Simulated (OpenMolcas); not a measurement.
**GaCl3 (gallium trichloride (monomer)): a chain of runs**

Aim: a single-point energy (HF/ANO-RCC-MB), then a single-point energy (CASSCF(2,2)/ANO-RCC-VDZP), then an energy scan (CASPT2(2,2)/ANO-RCC-VDZP), then an energy scan (SC-NEVPT2(2,2)/ANO-RCC-VDZP), then an energy scan (MC-PDFT[tPBE](2,2)/ANO-RCC-VDZP) of GaCl3 (gallium trichloride (monomer)). 

The calculation is run with OpenMolcas 26.06.

### Step 1. Starting point

GaCl3 has 4 atoms, charge 0, and is taken as a singlet. SMILES: `[Cl][Ga]([Cl])[Cl]`. The coordinates come from a PBE0-D4/def2-TZVP relaxation.

Bond lengths: Cl1–Ga2 2.112 Å, Ga2–Cl3 2.112 Å, Ga2–Cl4 2.112 Å. Angles: Cl1–Ga2–Cl3 120.0°, Cl1–Ga2–Cl4 120.0°, Cl3–Ga2–Cl4 120.0°.

### Step 2. The energy at HF/ANO-RCC-MB (DKH2) (run 1)

Input file geom.xyz:

```xyz
4

Cl     0.866700     0.371400     1.887500
Ga     0.013800    -0.015100    -0.005100
Cl    -0.090300    -1.995000    -0.731600
Cl    -0.734700     1.578300    -1.171100
```

Input file step1.input:

```
>>> EXPORT MOLCAS_PRINT=2
&GATEWAY
Coord=geom.xyz
Basis=ANO-RCC-MB
Group=NoSym
&SEWARD
&SCF
PrOrbitals=0
&LOCALISATION
Occupied
Freeze
Pipek-Mezey
&LOCALISATION
FileOrb=$Project.LocOrb
Virtual
Pipek-Mezey
```

The run is started by

```sh
$ export MOLCAS_MEM=1860
$ pymolcas step1.input > step1.log
```

Output, cut to the lines that bear on the results:

```text
--- Start Module: gateway ---
[...]
--- Stop Module: gateway /rc=_RC_ALL_IS_WELL_ ---
[...]
      Basis functions           45
[...]
       Convergence after   8 Iterations
[...]
::    Total SCF energy                              -3324.9487033004
[...]
      Total spin, S                                     0.0000000000
[...]
      Total electronic charge=   82.000000
      Total            charge=   -0.000000
[...]
      Dipole Moment (debye):
      Origin of the operator (angstrom)=    0.0139   -0.0151   -0.0051
                   X= -5.9696E-04               Y=  3.7303E-06               Z= -2.7611E-04           Total=  6.5774E-04
      Quadrupole Moment (debye*angstrom):
[...]
--- Start Module: localisation ---
[...]
--- Stop Module: localisation /rc=_RC_ALL_IS_WELL_ ---
--- Start Module: localisation ---
[...]
--- Stop Module: localisation /rc=_RC_ALL_IS_WELL_ ---
[...]
```

Wall time 6 s (1 thread of AMD EPYC 7R43 (Zen 3), shared host); peak memory 0.41 GiB.

### Step 3. A single-point energy at CASSCF(2,2)/ANO-RCC-VDZP (DKH2, RICD fitting) (run 2)

geom.xyz is that of step 2.

Input file step2.inp:

```
* Cl3Ga CASSCF
&gateway
coord
geom.xyz
basis
ANO-RCC-MB
group
NoSym
&seward
&rasscf
fileorb
$CurrDir/step1.LocOrb
alter
2
1 35 41
1 42 44
spin
1
nactel
2 0 0
inactive
40
ras2
2
orblisting
Nothing
>>> COPY $Project.RunFile RUNFIL1
>>> COPY $Project.RasOrb INPORB
&gateway
coord
geom.xyz
basis
ANO-RCC-VDZP
group
NoSym
ricd
&seward
>>> COPY $Project.RunFile RUNFIL2
&expbas
&rasscf
fileorb
$Project.ExpOrb
spin
1
nactel
2 0 0
inactive
40
ras2
2
orblisting
Nothing
orbappear
Compact
```

The run is started by

```sh
$ export MOLCAS_MEM=1860
$ pymolcas step2.inp > step2.log
```

Output, cut to the lines that bear on the results:

```text
--- Start Module: gateway ---
[...]
      Basis functions           45
[...]
      Number of active orbitals                  2
[...]
      Spin quantum number                      0.0
[...]
      Active orbitals                            2
[...]
      Number of CSFs                             3
[...]
      Number of root(s) required                 1
[...]
      Convergence after 10 iterations
[...]
      printout of CI-coefficients larger than  0.05 for root  1
      energy=   -3324.955706
      conf/sym  11     Coeff  Weight
             1  20   0.99587 0.99175
             3  02  -0.09082 0.00825
      Natural orbitals and occupation numbers for root  1
      sym 1:   1.983503   0.016497
      ************************************************************************************************************************
      *                                                    Final results                                                     *
[...]
::    RASSCF root number  1 Total energy:  -3324.95570615
[...]
      Basis functions           81
[...]
      Convergence after 21 iterations
[...]
::    RASSCF root number  1 Total energy:  -3325.10237058
[...]
      Total electronic charge=   82.000000
      Total            charge=   -0.000000
[...]
```

It took 18 s on 1 thread of AMD EPYC 7R43 (Zen 3), shared host; peak memory 0.41 GiB.

### Step 4. The energy along one coordinate at CASPT2(2,2)/ANO-RCC-VDZP (DKH2, RICD fitting, ipea shift 0.25 Eh, pt2 variant SS) (run 3)

Input file step3.inp:

```
* Cl3Ga CASPT2
>>> COPY $CurrDir/step2.RasOrb $Project.RasOrb
>>> ForEach K in (1, 2, 3, 4, 5, 6, 7, 8, 9)

&GATEWAY
 Coord
 $CurrDir/point$K.xyz
 Basis
 ANO-RCC-VDZP
 Group
 NoSym
 RICD

&SEWARD

&RASSCF
 FileOrb
 $Project.RasOrb
 Spin
 1
 Nactel
 2 0 0
 Inactive
 40
 Ras2
 2
 OrbListing
 Nothing
 OrbAppear
 Compact

&CASPT2
 Imaginary
 0.2
 Frozen
 24
>>> EndDo
```

The run is started by

```sh
$ export MOLCAS_MEM=1860
$ pymolcas step3.inp > step3.log
```

Output:

```text
--- Start Module: gateway ---

                                              &GATEWAY

                       available to each process: 1.9 GB of memory, 1 thread

++    Symmetry information:
      ---------------------

                    Character Table for C1

                             E
                    a        1  x, y, xy, Rz, z, xz, Ry, yz, Rx, I
--

++    Basis set information:
      ----------------------

      Basis set label: CL.ANO-RCC...4S3P1D.

      Electronic valence basis set:
      ------------------
      Associated Effective Charge  17.000000 au
      Associated Actual Charge     17.000000 au
      Nuclear Model: Point charge

      Shell  nPrim  nBasis  Cartesian Spherical Contaminant
         s      17       4        X
         p      12       3        X
         d       5       1                 X

      Basis set label: GA.ANO-RCC...5S4P2D.

      Electronic valence basis set:
      ------------------
      Associated Effective Charge  31.000000 au
      Associated Actual Charge     31.000000 au
      Nuclear Model: Point charge

      Shell  nPrim  nBasis  Cartesian Spherical Contaminant
         s      20       5        X
         p      17       4        X
         d      11       2                 X

      Basis set label: CL.ANO-RCC...4S3P1D.

      Electronic valence basis set:
      ------------------
      Associated Effective Charge  17.000000 au
      Associated Actual Charge     17.000000 au
      Nuclear Model: Point charge

      Shell  nPrim  nBasis  Cartesian Spherical Contaminant
         s      17       4        X
         p      12       3        X
         d       5       1                 X
--

++    Molecular structure info:
      -------------------------

                    ************************************************
                    **** Cartesian Coordinates / bohr, angstrom ****
                    ************************************************

     Center  Label                x              y              z                     x              y              z
        1      CL1              1.476332       0.628661       3.208500              0.781241       0.332673       1.697865
        2      GA2              0.026078      -0.028535      -0.009638              0.013800      -0.015100      -0.005100
        3      CL3             -0.170642      -3.770004      -1.382524             -0.090300      -1.995000      -0.731600
        4      CL4             -1.388382       2.982555      -2.213058             -0.734700       1.578300      -1.171100

                    ***************************************
                    *    InterNuclear Distances / bohr    *
                    ***************************************

               1 CL1           2 GA2           3 CL3           4 CL4
    1 CL1      0.000000
    2 GA2      3.590480        0.000000
    3 CL3      6.567973        3.990251        0.000000
    4 CL4      6.568157        3.990291        6.911564        0.000000

                    *******************************************
                    *    InterNuclear Distances / angstrom    *
                    *******************************************

               1 CL1           2 GA2           3 CL3           4 CL4
    1 CL1      0.000000
    2 GA2      1.900000        0.000000
    3 CL3      3.475622        2.111550        0.000000
    4 CL4      3.475719        2.111571        3.657442        0.000000
--

            Nuclear Potential Energy            540.73502390 au

--- Stop Module: gateway /rc=_RC_ALL_IS_WELL_ ---
--- Module gateway spent 3 seconds ---

--- Start Module: seward ---

                                              &SEWARD

                       available to each process: 1.9 GB of memory, 1 thread

               SEWARD will generate:
                  Multipole Moment integrals up to order  2
                  Kinetic Energy integrals
                  Nuclear Attraction integrals (point charge)
                  One-Electron Hamiltonian integrals
                  Velocity integrals
                  Relativistic Douglas-Kroll-Hess integrals:
                    - Parametrization         : EXP
                    - DKH order of Hamiltonian: 2
                    - DKH order of Properties : 0
                         - multipole moment operators
                         - electric potential operators
                         - contact operators
                  Orbital angular momentum around ( -0.0063  -0.0433  -0.0817 )
                  Velocity quadrupole around ( -0.0063  -0.0433  -0.0817 )
                  Atomic mean-field integrals
                  RI decomposed two-electron repulsion integrals stored Cholesky style
                   - acCD auxiliary basis
                   - CD Threshold:   1.00E-04

                   Integrals are discarded if absolute value <: 1.00E-14
                   Integral cutoff threshold is set to       <: 1.00E-16

            Nuclear Potential Energy            540.73502390 au

      Basis set specifications :
      Symmetry species         a
      Basis functions           81

--- Stop Module: seward /rc=_RC_ALL_IS_WELL_ ---
--- Module seward spent 3 seconds ---

--- Start Module: rasscf ---

                                              &RASSCF

                       available to each process: 1.9 GB of memory, 1 thread

      Header of the ONEINT file:
      --------------------------

      OrdInt status: non-squared

[... 89 lines left out ...]
      Convergence after 12 iterations
[... 12 lines left out ...]
      conf/sym  11     Coeff  Weight
[... 14 lines left out ...]
      RASSCF energy for state  1                  -3325.07856589
[... 42 lines left out ...]
      Dipole Moment (debye):
[... 130 lines left out ...]
      Imaginary shift                            0.20
[... 51 lines left out ...]
      Total energy:           -3325.7520021094
[... 259 lines left out ...]
                                         RASSCF iterations: Energy and convergence statistics
[... 22 lines left out ...]
      energy=   -3325.102377
[... 11 lines left out ...]
++    Final optimization conditions:
[... 17 lines left out ...]
      Von Neumann Entropy (Root   1) =  0.05655
[... 117 lines left out ...]
 ###    WARNING: User changed nr of frozen orbitals.                         ###
[... 89 lines left out ...]
      Reference energy:       -3325.1023769139
[... 194 lines left out ...]
      Nuclear repulsion energy =  505.62065846
[... 90 lines left out ...]
      printout of CI-coefficients larger than  0.05 for root  1
[... 9 lines left out ...]
      *                                                    Final results                                                     *
[... 19 lines left out ...]
::    RASSCF root number  1 Total energy:  -3325.09502398
[... 107 lines left out ...]
      Spin density orbitals for root   1 are written to the SPDORB.1 file
[... 98 lines left out ...]
  FINAL CASPT2 RESULT:
[... 30 lines left out ...]
::    CASPT2 Root  1     Total energy:  -3325.76267983
[... 252 lines left out ...]
      Note: transformation to natural orbitals
[... 8 lines left out ...]
      Natural orbitals and occupation numbers for root  1
[... 20 lines left out ...]
      Final state energy(ies):
[... 109 lines left out ...]
      Natural orbitals for root   1 are written to the RASORB.1 file
[... 72 lines left out ...]
 Compute H0 matrices for state    1
[... 33 lines left out ...]
      Reference weight:           0.81137
[... 268 lines left out ...]
      Convergence after 13 iterations
[... 12 lines left out ...]
      conf/sym  11     Coeff  Weight
[... 14 lines left out ...]
      RASSCF energy for state  1                  -3325.02538581
[... 42 lines left out ...]
      Dipole Moment (debye):
[... 130 lines left out ...]
      Imaginary shift                            0.20
[... 48 lines left out ...]
      Total energy:           -3325.6885016673
[... 259 lines left out ...]
                                         RASSCF iterations: Energy and convergence statistics
[... 22 lines left out ...]
      energy=   -3324.994168
[... 11 lines left out ...]
++    Final optimization conditions:
[... 17 lines left out ...]
      Von Neumann Entropy (Root   1) =  0.71090
[... 118 lines left out ...]
 ###    WARNING: User changed nr of frozen orbitals.                         ###
[... 86 lines left out ...]
      Reference energy:       -3324.9941682009
[... 193 lines left out ...]
      Nuclear repulsion energy =  426.74482037
[... 90 lines left out ...]
      printout of CI-coefficients larger than  0.05 for root  1
[... 9 lines left out ...]
      *                                                    Final results                                                     *
[... 19 lines left out ...]
::    RASSCF root number  1 Total energy:  -3324.98195766
[... 107 lines left out ...]
      Spin density orbitals for root   1 are written to the SPDORB.1 file
[... 95 lines left out ...]
  FINAL CASPT2 RESULT:
[... 30 lines left out ...]
::    CASPT2 Root  1     Total energy:  -3325.63424538
[... 252 lines left out ...]
      Note: transformation to natural orbitals
[... 8 lines left out ...]
      Natural orbitals and occupation numbers for root  1
[... 20 lines left out ...]
      Final state energy(ies):
[... 109 lines left out ...]
      Natural orbitals for root   1 are written to the RASORB.1 file
[... 72 lines left out ...]
 Compute H0 matrices for state    1
[... 31 lines left out ...]
      Reference weight:           0.81570
[... 267 lines left out ...]
      Convergence after  8 iterations
[... 12 lines left out ...]
      conf/sym  11     Coeff  Weight
[... 14 lines left out ...]
      RASSCF energy for state  1                  -3324.97950082
[... 42 lines left out ...]
      Dipole Moment (debye):
[... 58 lines left out ...]
      NBO located      0.995 non-bonded electrons on atom CL3
      NBO located      1.000 non-bonded electrons on atom CL3
      NBO located      1.000 non-bonded electrons on atom CL3
      NBO located      1.000 non-bonded electrons on atom CL3
      NBO located      1.000 non-bonded electrons on atom CL3
      NBO located      1.000 non-bonded electrons on atom CL3
      NBO located      1.010 non-bonded electrons on atom CL4
      NBO located      1.000 non-bonded electrons on atom CL4
      NBO located      1.000 non-bonded electrons on atom CL4
      NBO located      1.000 non-bonded electrons on atom CL4
      NBO located      1.000 non-bonded electrons on atom CL4
      NBO located      1.000 non-bonded electrons on atom CL4
      The remaining    8.225 electrons are to be considered as diffuse
--

--

      Average orbitals are written to the RASORB file
      Natural orbitals for root   1 are written to the RASORB.1 file
      Spin density orbitals for root   1 are written to the SPDORB.1 file

--- Stop Module: rasscf /rc=_RC_ALL_IS_WELL_ ---
--- Module rasscf spent 3 seconds ---

--- Start Module: caspt2 ---

                                              &CASPT2

                       available to each process: 1.9 GB of memory, 1 thread

 ###############################################################################
 ###    WARNING: User changed nr of frozen orbitals.                         ###
 ###############################################################################

++    Wave function specifications:
      -----------------------------

      Number of closed shell electrons          32
      Number of electrons in active shells       2
      Max number of holes in RAS1 space          0
      Max number of electrons in RAS3 space      0
      Number of inactive orbitals               16
      Number of active orbitals                  2
      Number of secondary orbitals              39
      Spin quantum number                      0.0
      State symmetry                             1
      Number of CSFs                             3
      Number of CASSCF root(s) available         1
      CASPT2 state passed to geometry opt.       1
      A file JOBMIX will be created
      This is a CASSCF or RASSCF reference function
--

++    Orbital specifications:
      -----------------------

      Symmetry species                           1
                                                 a
      Frozen orbitals                           24
      Inactive orbitals                         16
      Active orbitals                            2
      Secondary orbitals                        39
      Deleted orbitals                           0
      Number of basis functions                 81
--

++    CASPT2 specifications:
      ----------------------

      Type of calculation                        SS-CASPT2
      Fock operator                              state-specific
      IPEA shift                                 0.25
      Real shift                                 0.00
      Imaginary shift                            0.20
      The input orbitals will be transformed to quasi-canonical
--

--------------------------------------------------------------------------------
 Estimated memory requirements:
  POLY3 :                   250070
  RHS:                      475156
  SIGMA :                   462160
  PRPCTL:                        0
 Available workspace:    232488312

++ CASPT2 computation for group   1

********************************************************************************
 Multi-State initialization phase begins for group   1
--------------------------------------------------------------------------------
********************************************************************************
 Compute H0 matrices for state    1
--------------------------------------------------------------------------------
--------------------------------------------------------------------------------
 H0 matrices have been computed.

********************************************************************************
  CASPT2 EQUATION SOLUTION
--------------------------------------------------------------------------------

  Total nr of CASPT2 parameters:
   Before reduction:      272681
   After  reduction:      267162

 Variance of |WF0>:       2.4954413804

 The contributions to the second order correlation energy in atomic units.
-----------------------------------------------------------------------------------------------------------------------------
  IT.      VJTU        VJTI        ATVX        AIVX        VJAI        BVAT        BJAT        BJAI        TOTAL       RNORM
-----------------------------------------------------------------------------------------------------------------------------
   1    -0.000000   -0.000002   -0.000000   -0.010662   -0.024425   -0.000005   -0.049363   -0.561406   -0.645864    0.000488
   2    -0.000000   -0.000002   -0.000000   -0.010683   -0.024433   -0.000006   -0.049375   -0.561416   -0.645914    0.000037
   3    -0.000000   -0.000002   -0.000000   -0.010683   -0.024433   -0.000006   -0.049375   -0.561416   -0.645914    0.000003
-----------------------------------------------------------------------------------------------------------------------------

  FINAL CASPT2 RESULT:

      Reference energy:       -3324.9795008234
      E2 (Non-variational):      -0.6459140442
      Shift correction:          -0.0038861102
      E2 (Variational):          -0.6498001544
      Total energy:           -3325.6293009779
      Residual norm:              0.0000001277
      Reference weight:           0.81587

      Contributions to the CASPT2 correlation energy
      Active & Virtual Only:         -0.0000055151
      One Inactive Excited:          -0.0600580931
      Two Inactive Excited:          -0.5858504360

++ Denominators, etc.
--------------------------------------------------------------------------------------------------------------
 Report on small energy denominators, large coefficients, and large energy contributions.
CASE  SYMM ACTIVE-MIX  NON-ACTIVE INDICES          DENOMINATOR     RHS VALUE       COEFFICIENT     CONTRIBUTION
VJTU     1  Mu1.0001  In1.035                       0.28585640      0.00000001     -0.00000002     -0.00000000
VJTU     1  Mu1.0001  In1.036                       0.28582274     -0.00000000      0.00000000     -0.00000000
VJTU     1  Mu1.0001  In1.037                       0.27797302     -0.00000025     -0.00005634      0.00000000
[... 55 lines of this table left out ...]
BJAIM    1  Se1.067 In1.039 Se1.068 In1.040         2.33808315      0.07571622     -0.03214865     -0.00243417
--

   (Skipping property calculation,
    use PROP keyword to activate)
--

  Total CASPT2 energies:
::    CASPT2 Root  1     Total energy:  -3325.62930098

  A NEW JOBIPH FILE NAMED 'JOBMIX' IS PREPARED.
********************************************************************************
--- Stop Module: caspt2 /rc=_RC_ALL_IS_WELL_ ---
--- Module caspt2 spent 1 second ---

>>> END FOREACH

.##################.
.# Happy landing! #.
.##################.

    Timing: Wall=101.48 User=87.25 System=12.06
```

Run time: 1.7 min. Hardware: 1 thread of AMD EPYC 7R43 (Zen 3), shared host; peak memory 0.25 GiB.

The scan, from its lowest point:

```csv
Ga2–Cl1 (Å),energy (kJ/mol)
1.900,54.8
2.112,0.0
2.323,26.8
2.639,109.2
3.062,221.6
3.590,317.9
4.223,364.0
5.068,375.4
6.335,377.0
```

(Continued in part 2 of 3.)
